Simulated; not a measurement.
# Ti3S2: one candidate structure, part 4 of 4

Aim: relax Ti3S2 from this start, anti-corundum type (R-3c, No. 167), and see where it ends.

DFT PBE, scalar-relativistic, plane waves, PAW.

**5. Full relaxation**

The input, input.yaml:

```yaml
crystal:
  lattice:
    - [2.958430643, 1.7080507281, 5.4552919213]
    - [-2.958430643, 1.7080507281, 5.4552919213]
    - [0.0, -3.4161014562, 5.4552919213]
  atoms:
    - { symbol: Ti, position: [0.0614618418, 0.4385381582, 0.75] }
    - { symbol: Ti, position: [0.75, 0.0614618418, 0.4385381582] }
    - { symbol: Ti, position: [0.4385381582, 0.75, 0.0614618418] }
    - { symbol: Ti, position: [0.9385381582, 0.5614618418, 0.25] }
    - { symbol: Ti, position: [0.25, 0.9385381582, 0.5614618418] }
    - { symbol: Ti, position: [0.5614618418, 0.25, 0.9385381582] }
    - { symbol: S, position: [0.8460524892, 0.8460524892, 0.8460524892] }
    - { symbol: S, position: [0.6539475108, 0.6539475108, 0.6539475108] }
    - { symbol: S, position: [0.1539475108, 0.1539475108, 0.1539475108] }
    - { symbol: S, position: [0.3460524892, 0.3460524892, 0.3460524892] }
basis:
  ecutwfc: 420
kpoints:
  mp_grid: { grid: [12, 12, 12] }
hamiltonian:
  xc: pbe
scf:
  occupations: { method: gaussian, width: 0.1 }
output:
  forces: true
  stress: true
  eigenvalues: true
relax:
  adjacent_minimum: "off"
  f_tol: 0.01
  max_steps: 80
  cell: { stress_tol: 0.05 }
```

Launch:

```
$ dft run input.yaml --threads 1 --pin off --max-ram 2560MiB --backend cpu --events-out ev --progress --plain --runs-dir out
```

What it wrote:

```text
Warning: RAYON_NUM_THREADS=1 ignored (pool sized by the plan → 1); use --threads N
Engine: dft, aarch64-unknown-linux-gnu
Pseudopotentials: kind: paw
Pseudopotential: Ti, paw, valence charge 12, recommended cutoff 420 eV (normal), Ti.paw
Pseudopotential: S, paw, valence charge 6, recommended cutoff 420 eV (normal), S.paw
Functional definition: PBE
  parameter kappa = 0.804
  parameter beta = 0.06672455060314922
  exchange = pbe_x(kappa = kappa, mu = beta*pi^2/3)
  correlation = pbe_c(beta = beta)
Crystal: 10 atoms, lattice volume = 165.398 Å³
Basis set: ecut = 420 eV, 3241 PW (Γ), exchange–correlation on 90×90×90 points (8 copies of the dense FFT grid, shifted against one another)
Bands: 58, of which v1, the nominal top of the filled ones, is band 48 counted from 1 (47 counted from 0)
Symmetry: 12 space group operations
Space group: R-3c (ITA 167), of the structure as read, at distance tolerance 5.5e-5 Å
k-points: 189 of 1728
Non-local potential: Ti, projectors of the file, l = 0: 3, l = 1: 2, l = 2: 3, l = 3: 1
Non-local potential: S, projectors of the file, l = 0: 2, l = 1: 2, l = 2: 2
PAW form: soft (Blöchl's): semilocal exchange-correlation on the pseudo side does not see the compensation charge
PAW one-centre angular grid: Ti, 590 points (default); XC on 64 Gauss nodes
PAW one-centre angular grid: S, 110 points (default); XC on 64 Gauss nodes
Initial density: superposition of atomic densities (neutral atoms: chi_scale 0, normalization atom), corrected by the library's trained network
Initial wavefunctions: pseudopotential atomic-orbital guess
Functional: x = pbe(κ = 0.804, μ = 0.2195149727645171), c = pbe(β = 0.06672455060314922)
SCF iter   1: F=—  HF=-18616.310332 eV  |F-HF|=—  |Δ(HF+E_count)|=         —  Δρ=7.59e-3  dr2=5.18e-2  ethr=1.77e-3  ⟨swp⟩=6.4  Hψ=44411  notcnv=0
preconditioner: auto → Kerker (q_TF=auto, 2.492 Å⁻¹)  [metal: Δε(μ)=0.000 eV  Ē_g=6.550 eV  σ=0.100 eV  W_gap=0.00  n_scr=52 (ndim 8)  ℏωp=20.0 eV  f_vac=0.000  D(μ)=8.09/eV (n_scr^D=70)]
SCF iter   2: F=—  HF=-18616.293776 eV  |F-HF|=—  |Δ(HF+E_count)|=   1.66e-2  Δρ=4.04e-3  dr2=1.79e-2  ethr=5.39e-5  ⟨swp⟩=1.9  Hψ=13443  notcnv=0  defer=6
SCF iter   3: F=—  HF=-18616.292816 eV  |F-HF|=—  |Δ(HF+E_count)|=   9.60e-4  Δρ=8.55e-4  dr2=1.78e-3  ethr=1.86e-5  ⟨swp⟩=2.0  Hψ=12003  notcnv=0  defer=6
SCF iter   4: F=—  HF=-18616.292542 eV  |F-HF|=—  |Δ(HF+E_count)|=   2.73e-4  Δρ=3.65e-4  dr2=3.60e-4  ethr=1.86e-6  ⟨swp⟩=2.9  Hψ=18876  notcnv=0  defer=6
SCF iter   5: F=—  HF=-18616.292458 eV  |F-HF|=—  |Δ(HF+E_count)|=   8.43e-5  Δρ=1.30e-4  dr2=3.49e-5  ethr=3.75e-7  ⟨swp⟩=2.0  Hψ=14409  notcnv=0  defer=6
SCF iter   6: F=—  HF=-18616.292473 eV  |F-HF|=—  |Δ(HF+E_count)|=   1.43e-5  Δρ=3.13e-5  dr2=1.52e-6  ethr=3.63e-8  ⟨swp⟩=2.0  Hψ=13566  notcnv=0  defer=7
SCF iter   7: F=—  HF=-18616.292473 eV  |F-HF|=—  |Δ(HF+E_count)|=   2.18e-7  Δρ=8.80e-6  dr2=1.41e-7  ethr=1.58e-9  ⟨swp⟩=2.0  Hψ=14354  notcnv=0  defer=9
SCF iter   8: F=-18616.292473 eV  HF=-18616.292473 eV  |F-HF|=2.09e-9  |Δ(HF+E_count)|=   4.85e-9  Δρ=3.03e-6  dr2=1.40e-8  ethr=1.04e-10  ⟨swp⟩=11.2  Hψ=41248  notcnv=0
SCF 1 converged in 8 iterations: F = -18616.292473 eV  dr2 = 1.40e-8
relax step   1: F+E_penalty+E_count = -18616.29247275 eV  Δ(F+E_penalty+E_count) = +0.000e0 eV  max|allowed force component| = 4.402e-3 eV/Å  Δτ_max = 0.0000 Å  P = +0.008 GPa  Ω = 165.398 Å³  (8 SCF iters, dr2 threshold 1.00e-7 eV, accepted)
Crystal: 10 atoms, lattice volume = 165.389 Å³
Initial density: handed on by an earlier stage of this run
Initial wavefunctions: those handed on with the density
iter 1 solved again at ethr=8.92e-8 eV; its pass at ethr=3.10e-3 eV (dr2=8.56e-5 eV) is discarded
SCF iter   1: F=—  HF=-18616.292640 eV  |F-HF|=—  |Δ(HF+E_count)|=         —  Δρ=2.18e-4  dr2=8.11e-5  ethr=8.92e-8  ⟨swp⟩=3.5  Hψ=54331  notcnv=0
preconditioner: auto → Kerker (q_TF=auto, 2.492 Å⁻¹)  [metal: Δε(μ)=0.001 eV  Ē_g=6.545 eV  σ=0.100 eV  W_gap=0.00  n_scr=52 (ndim 8)  ℏωp=20.0 eV  f_vac=0.000  D(μ)=8.35/eV (n_scr^D=70)]
SCF iter   2: F=—  HF=-18616.292630 eV  |F-HF|=—  |Δ(HF+E_count)|=   1.05e-5  Δρ=1.25e-4  dr2=3.09e-5  ethr=8.45e-8  ⟨swp⟩=1.0  Hψ=10962  notcnv=0
SCF iter   3: F=—  HF=-18616.292616 eV  |F-HF|=—  |Δ(HF+E_count)|=   1.34e-5  Δρ=2.39e-5  dr2=1.39e-6  ethr=3.22e-8  ⟨swp⟩=2.0  Hψ=15527  notcnv=0
SCF iter   4: F=—  HF=-18616.292638 eV  |F-HF|=—  |Δ(HF+E_count)|=   2.17e-5  Δρ=1.04e-5  dr2=1.55e-7  ethr=1.45e-9  ⟨swp⟩=3.0  Hψ=22175  notcnv=0
iter 5 did not close the SCF: its close was put off for the readings that it lacked (scf_convergence_deferred on its scf_iter line)
SCF iter   5: F=-18616.292638 eV  HF=-18616.292638 eV  |F-HF|=1.50e-9  |Δ(HF+E_count)|=   7.08e-9  Δρ=3.18e-6  dr2=9.66e-9  ethr=1.61e-10  ⟨swp⟩=2.9  Hψ=21195  notcnv=0
SCF iter   6: F=-18616.292638 eV  HF=-18616.292638 eV  |F-HF|=5.09e-11  |Δ(HF+E_count)|=   2.90e-9  Δρ=4.85e-7  dr2=4.08e-10  ethr=1.01e-11  ⟨swp⟩=2.4  Hψ=37882  notcnv=0
SCF 2 converged in 6 iterations: F = -18616.292638 eV  dr2 = 4.08e-10
relax step   2: F+E_penalty+E_count = -18616.29263813 eV  Δ(F+E_penalty+E_count) = -1.654e-4 eV  max|allowed force component| = 1.061e-2 eV/Å  Δτ_max = 0.0006 Å  P = +0.002 GPa  Ω = 165.389 Å³  energy of the carried Pulay correction = +2.661e-6 eV  (6 SCF iters, dr2 threshold 2.71e-8 eV, accepted)
Crystal: 10 atoms, lattice volume = 165.397 Å³
iter 1 solved again at ethr=3.38e-8 eV; its pass at ethr=3.10e-3 eV (dr2=3.24e-5 eV) is discarded
SCF iter   1: F=—  HF=-18616.292664 eV  |F-HF|=—  |Δ(HF+E_count)|=         —  Δρ=1.05e-4  dr2=2.72e-5  ethr=3.38e-8  ⟨swp⟩=2.7  Hψ=50554  notcnv=0
preconditioner: auto → Kerker (q_TF=auto, 2.492 Å⁻¹)  [metal: Δε(μ)=0.003 eV  Ē_g=6.545 eV  σ=0.100 eV  W_gap=0.01  n_scr=52 (ndim 8)  ℏωp=20.0 eV  f_vac=0.000  D(μ)=8.36/eV (n_scr^D=70)]
SCF iter   2: F=—  HF=-18616.292672 eV  |F-HF|=—  |Δ(HF+E_count)|=   7.71e-6  Δρ=5.79e-5  dr2=9.68e-6  ethr=2.83e-8  ⟨swp⟩=2.3  Hψ=13159  notcnv=0
SCF iter   3: F=—  HF=-18616.292655 eV  |F-HF|=—  |Δ(HF+E_count)|=   1.68e-5  Δρ=1.64e-5  dr2=8.73e-7  ethr=1.01e-8  ⟨swp⟩=2.0  Hψ=14781  notcnv=0
SCF iter   4: F=—  HF=-18616.292677 eV  |F-HF|=—  |Δ(HF+E_count)|=   2.20e-5  Δρ=6.84e-6  dr2=1.22e-7  ethr=9.10e-10  ⟨swp⟩=2.0  Hψ=15002  notcnv=0
iter 5 did not close the SCF: its close was put off for the readings that it lacked (scf_convergence_deferred on its scf_iter line)
SCF iter   5: F=-18616.292677 eV  HF=-18616.292677 eV  |F-HF|=1.50e-9  |Δ(HF+E_count)|=   2.82e-8  Δρ=1.82e-6  dr2=5.15e-9  ethr=1.27e-10  ⟨swp⟩=2.0  Hψ=14849  notcnv=0
SCF iter   6: F=-18616.292677 eV  HF=-18616.292677 eV  |F-HF|=9.82e-11  |Δ(HF+E_count)|=  6.18e-10  Δρ=4.85e-7  dr2=4.31e-10  ethr=5.37e-12  ⟨swp⟩=2.8  Hψ=39823  notcnv=0
the search or the solves at the SCF's close seem to have found levels that the self-consistency loop had missed (the run counts 1). By its estimate they hold under 1e-12 electrons; where the run keeps them, the occupations were computed again with them
SCF 3 converged in 6 iterations: F = -18616.292677 eV  dr2 = 4.31e-10
relax step   3: F+E_penalty+E_count = -18616.29267740 eV  Δ(F+E_penalty+E_count) = -3.927e-5 eV  max|allowed force component| = 4.900e-3 eV/Å  Δτ_max = 0.0013 Å  P = -0.002 GPa  Ω = 165.397 Å³  energy of the carried Pulay correction = +2.327e-6 eV  (6 SCF iters, dr2 threshold 7.04e-9 eV, accepted)
Initial wavefunctions: pseudopotential atomic-orbital guess (no wavefunctions were taken with the density)
iter 1 solved again at ethr=2.32e-7 eV; its pass at ethr=3.10e-3 eV (dr2=2.22e-4 eV) is discarded
SCF iter   1: F=—  HF=-18616.292651 eV  |F-HF|=—  |Δ(HF+E_count)|=         —  Δρ=2.13e-5  dr2=1.79e-8  ethr=2.32e-7  ⟨swp⟩=4.4  Hψ=72732  notcnv=0
eigensolver tolerance schedule: the retry pair's looser diagonalisation over-reported the residual by 12434.80 of it (diagonalisation noise at 13.13 of the residual, at the tolerance the schedule requests for it); recorded, not acted on — ethr = c·dr2/N_el stays at c = 1.0e-1
SCF iter   2: F=—  HF=-18616.292674 eV  |F-HF|=—  |Δ(HF+E_count)|=   2.38e-5  Δρ=1.08e-5  dr2=5.19e-9  ethr=1.86e-11  ⟨swp⟩=3.8  Hψ=24251  notcnv=0
SCF iter   3: F=—  HF=-18616.292675 eV  |F-HF|=—  |Δ(HF+E_count)|=   8.27e-7  Δρ=2.62e-6  dr2=5.85e-10  ethr=5.41e-12  ⟨swp⟩=2.5  Hψ=17672  notcnv=0
iter 4 did not close the SCF: its close was put off for the readings that it lacked (scf_convergence_deferred on its scf_iter line)
SCF iter   4: F=-18616.292675 eV  HF=-18616.292675 eV  |F-HF|=2.55e-11  |Δ(HF+E_count)|=   5.05e-8  Δρ=2.26e-7  dr2=6.54e-11  ethr=1.00e-12  ⟨swp⟩=2.0  Hψ=12018  notcnv=0
iter 5 did not close the SCF: its close was put off for the readings that it lacked (scf_convergence_deferred on its scf_iter line)
SCF iter   5: F=-18616.292675 eV  HF=-18616.292675 eV  |F-HF|=1.46e-11  |Δ(HF+E_count)|=  7.28e-12  Δρ=1.05e-7  dr2=2.00e-11  ethr=1.00e-12  ⟨swp⟩=1.0  Hψ=10962  notcnv=0
iter 6 did not close the SCF: its close was put off for the readings that it lacked (scf_convergence_deferred on its scf_iter line)
SCF iter   6: F=-18616.292675 eV  HF=-18616.292675 eV  |F-HF|=3.64e-12  |Δ(HF+E_count)|=    0.00e0  Δρ=3.28e-8  dr2=2.41e-12  ethr=1.00e-12  ⟨swp⟩=1.0  Hψ=10962  notcnv=0
iter 7 did not close the SCF: its close was put off for the readings that it lacked (scf_convergence_deferred on its scf_iter line)
SCF iter   7: F=-18616.292675 eV  HF=-18616.292675 eV  |F-HF|=0.00e0  |Δ(HF+E_count)|=  3.64e-12  Δρ=1.15e-8  dr2=1.69e-13  ethr=1.00e-12  ⟨swp⟩=1.0  Hψ=10962  notcnv=0
SCF iter   8: F=-18616.292675 eV  HF=-18616.292675 eV  |F-HF|=7.28e-12  |Δ(HF+E_count)|=  1.09e-11  Δρ=4.93e-9  dr2=3.24e-14  ethr=1.00e-12  ⟨swp⟩=2.7  Hψ=25574  notcnv=0
SCF 4 converged in 8 iterations: F = -18616.292675 eV  dr2 = 3.24e-14
relax step   4: F+E_penalty+E_count = -18616.29267527 eV  Δ(F+E_penalty+E_count) = +2.133e-6 eV  max|allowed force component| = 4.900e-3 eV/Å  Δτ_max = 0.0000 Å  P = -0.002 GPa  Ω = 165.397 Å³  stress off target by 4.05e-3 GPa  SCF on the basis re-selected at this cell (its energy is not comparable with the rows above)  (8 SCF iters)
basis re-selected at this cell: Δ(F+E_penalty+E_count) = +2.133e-6 eV, ΔP = +0.000 GPa vs the last step (what re-selecting the basis moved, of the pressure what is left beyond the Pulay correction that the steps carried, after the strain that the cell walked since its last selection, with what the two solves' SCF thresholds leave and, on support functions, any second-order correction that the steps lacked; it is no measure of the basis error at this ecutwfc). This SCF's stress stands 4.05e-3 GPa from its target on what of the cell is left free (relax.cell.stress_tol is 5.00e-2 GPa) and its largest allowed force component is 4.90e-3 eV/Å (relax.f_tol is 1.00e-2 eV/Å): within both
SCF converged after 8 iterations
Free energy (F): -18616.292675 eV
Harris-Foulkes:  -18616.292675 eV  (|F-HF|=7.28e-12)
Internal energy: -18616.250885 eV  (E = F + TS)
E sigma→0 (E₀):  -18616.271780 eV
Entropy (-TS):   -0.041791 eV (-4.179 meV/atom)
Fermi energy:    12.671180 eV
--- Per-component energies (eV) ---
  E_band       = -953.758196
  E_kinetic    = 2086.415039
  E_local      = -5968.378348  (includes V_loc(G=0)·N_el)
  E_nonlocal   = 165.960538
  E_hartree    = 2453.525307
  E_xc         = -982.000104
  E_vxc        = -1093.819634  (∫ρ·V_xc dr)
  E_paw        = -8691.231767  (= ΣΔE_a)
  E_vpaw       = -1050.987184  (= ΣTr[D̂ρ^β])
  E_aug_tail   = 0.000767  (compensation charges beyond the density's cutoff)
  E_ewald      = -7680.542316
  E_smearing   = -0.041791  (= −TS)
  E_closure    = 0.000000  (closes the sum)
  Σ components = -18616.292675   (vs F -18616.292675, Δ=0.00e0)
--- Forces (eV/Å), atoms counted from 1 ---
  atom   1  Ti    -0.00017505     0.00000000    -0.00000000
  atom   2  Ti     0.00008753    -0.00015160     0.00000000
  atom   3  Ti     0.00008753     0.00015160     0.00000000
  atom   4  Ti     0.00017505     0.00000000     0.00000000
  atom   5  Ti    -0.00008753     0.00015160    -0.00000000
  atom   6  Ti    -0.00008753    -0.00015160    -0.00000000
  atom   7  S      0.00000000    -0.00000000     0.00489989
  atom   8  S      0.00000000     0.00000000    -0.00489989
  atom   9  S     -0.00000000     0.00000000    -0.00489989
  atom  10  S     -0.00000000     0.00000000     0.00489989
  max |Σ_I F_I| component: 1.39e-17 eV/Å
--- Stress (GPa, compression-positive) ---
       -0.004051      -0.000000      -0.000000
       -0.000000      -0.004051       0.000000
       -0.000000       0.000000       0.002720
  P = ⅓ Tr σ = -0.0018 GPa (-0.018 kbar)
--- Band table (eV; the first three rows and the last of 189) ---
  k-point 0: bands = ["-44.6115", "-44.5882", "-44.5849", "-44.5849", "-44.5807", "-44.5807", "-21.1298", "-21.0669", "-21.0611", "-21.0611", "-21.0070", "-20.9381", "-20.9365", "-20.9365", "-20.9346", "-20.9346", "-20.8985", "-20.8985", "-20.8101", "-20.7758", "-20.7758", "-20.7654", "-20.7568", "-20.7568", "-3.1108", "-1.8739", "-1.7706", "-1.7284", "5.2348", "5.7512", "5.7512", "6.5391", "6.9023", "6.9023", "6.9888", "6.9888", "7.7355", "7.7559", "7.7559", "8.2568", "10.9414", "11.5808", "11.5808", "11.9316", "12.0178", "12.0640", "12.0640", "12.3247", "12.3247", "12.4297", "12.4297", "13.0868", "13.2547", "13.2547", "13.6920", "13.6920", "14.2737", "14.2737"]
  k-point 1: bands = ["-44.6111", "-44.5883", "-44.5850", "-44.5849", "-44.5809", "-44.5807", "-21.1279", "-21.0750", "-21.0622", "-21.0498", "-21.0087", "-20.9392", "-20.9368", "-20.9364", "-20.9340", "-20.9332", "-20.8997", "-20.8987", "-20.8094", "-20.7784", "-20.7759", "-20.7654", "-20.7570", "-20.7564", "-3.0876", "-1.8895", "-1.7774", "-1.7349", "5.2602", "5.7608", "5.7699", "6.5176", "6.7854", "6.8378", "7.0470", "7.0859", "7.6871", "7.7492", "7.8166", "8.2321", "10.9763", "11.4760", "11.5109", "11.9114", "11.9759", "12.0677", "12.0954", "12.3524", "12.3904", "12.4345", "12.5391", "12.9980", "13.2305", "13.3474", "13.7033", "13.7134", "14.2785", "14.3000"]
  k-point 2: bands = ["-44.6097", "-44.5890", "-44.5851", "-44.5850", "-44.5813", "-44.5809", "-21.1223", "-21.0814", "-21.0655", "-21.0340", "-21.0129", "-20.9466", "-20.9360", "-20.9358", "-20.9321", "-20.9275", "-20.9033", "-20.8995", "-20.8081", "-20.7852", "-20.7756", "-20.7649", "-20.7577", "-20.7561", "-3.0196", "-1.9372", "-1.7953", "-1.7529", "5.3357", "5.7897", "5.8192", "6.4494", "6.6223", "6.7735", "7.0846", "7.1992", "7.6537", "7.7469", "7.8772", "8.1688", "11.0335", "11.2746", "11.3624", "11.8918", "11.9056", "11.9444", "12.1964", "12.4543", "12.5296", "12.5782", "12.7037", "12.8996", "13.1969", "13.3762", "13.7748", "13.8031", "14.2726", "14.3504"]
  k-point 188: bands = ["-44.5999", "-44.5999", "-44.5828", "-44.5828", "-44.5828", "-44.5828", "-21.0577", "-21.0577", "-21.0113", "-21.0113", "-21.0048", "-21.0048", "-21.0048", "-21.0048", "-20.9081", "-20.9081", "-20.9081", "-20.9081", "-20.7909", "-20.7909", "-20.7690", "-20.7690", "-20.7690", "-20.7690", "-2.4903", "-2.4903", "-1.8032", "-1.8032", "6.1488", "6.1488", "6.2308", "6.2308", "6.2308", "6.2308", "7.3783", "7.3783", "7.3783", "7.3783", "7.5906", "7.5906", "11.4009", "11.4009", "11.5342", "11.5342", "11.5342", "11.5342", "12.9421", "12.9421", "13.0014", "13.0014", "13.0014", "13.0014", "13.7178", "13.7178", "13.7178", "13.7178", "14.0424", "14.0424"]
--- Relaxed structure (3 steps of the walk, 3 accepted, 1 SCFs on fresh bases) ---
  F+E_penalty+E_count = -18616.29267527 eV   max|allowed force component| = 4.900e-3 eV/Å   (the final SCF, on the basis selected at the relaxed cell)
  cell:  # Å, volume = 165.3966 Å³
    - [2.961443589696434, 1.7097902537011278, 5.444138350090542]
    - [-2.961443589696434, 1.7097902537011278, 5.444138350090542]
    - [-7.176179662241176e-19, -3.419580507402256, 5.444138350090542]
  atoms:
    - { symbol: Ti, position: [0.061407597321439356, 0.43859240267856064, 0.7499999999999999] }
    - { symbol: Ti, position: [0.7499999999999998, 0.061407597321439356, 0.43859240267856064] }
    - { symbol: Ti, position: [0.43859240267856053, 0.7499999999999999, 0.06140759732143947] }
    - { symbol: Ti, position: [0.9385924026785606, 0.5614075973214394, 0.25000000000000017] }
    - { symbol: Ti, position: [0.24999999999999994, 0.9385924026785604, 0.5614075973214394] }
    - { symbol: Ti, position: [0.5614075973214394, 0.24999999999999994, 0.9385924026785605] }
    - { symbol: S, position: [0.8461691995767613, 0.8461691995767613, 0.8461691995767614] }
    - { symbol: S, position: [0.6538308004232384, 0.6538308004232384, 0.6538308004232385] }
    - { symbol: S, position: [0.15383080042323846, 0.15383080042323846, 0.1538308004232385] }
    - { symbol: S, position: [0.3461691995767614, 0.3461691995767614, 0.34616919957676145] }
```

Wall time 11 min (1 thread of Arm Neoverse V1, shared host); peak memory 1.3 GiB.

The steps of the relaxation:

| step | E - E(step 1) (eV/cell) | largest force component (eV/Å) | pressure (GPa) | volume (Å³) |
| --- | --- | --- | --- | --- |
| 1 | 0.0000 | 0.0044 | 0.01 | 165.40 |
| 2 | -0.0002 | 0.0106 | 0.00 | 165.39 |
| 3 | -0.0002 | 0.0049 | 0.00 | 165.40 |
| 4 | -0.0002 | 0.0049 | 0.00 | 165.40 |

Step 1 is the start. Step 4 repeats the geometry before it on a plane-wave basis chosen anew for that cell, so its energy need not be comparable with the rows above.

Lengths and angles in the start's conventional setting:

|  | before | after | change |
| --- | --- | --- | --- |
| a (Å) | 5.917 | 5.923 | +0.1 % |
| b (Å) | 5.917 | 5.923 | +0.1 % |
| c (Å) | 16.366 | 16.332 | -0.2 % |
| volume (Å³/atom) | 16.54 | 16.54 | 0.0 % |
| shortest distance (Å) | 2.345 | 2.345 | 0.0 % |
| space group (0.01 Å) | R-3c | R-3c | same |

Forces and stress were held to the start's 12 operations: a distortion of lower symmetry was not tested.

**6. Results**

This closing draws on all 4 parts. Changes of volume or cell count from the first structure of part 1.

Formation energies count from the elements, computed with the same settings in runs not shown here.

| quantity | value |
| --- | --- |
| cell (conventional) | a = 5.923 Å, b = 5.923 Å, c = 16.332 Å, α = 90.00°, β = 90.00°, γ = 120.00° |
| space group | R-3c (No. 167) |
| volume | 16.54 Å³/atom |
| gap on the mesh | none (metal) |
| formation energy from the elements | -1.003 eV/atom |

The space group stayed R-3c, and from the first guess the volume went from 17.45 to 16.54 Å³/atom. With -1.00 eV/atom it lies under the elements, which doesn't yet make it stable against other compounds of them.
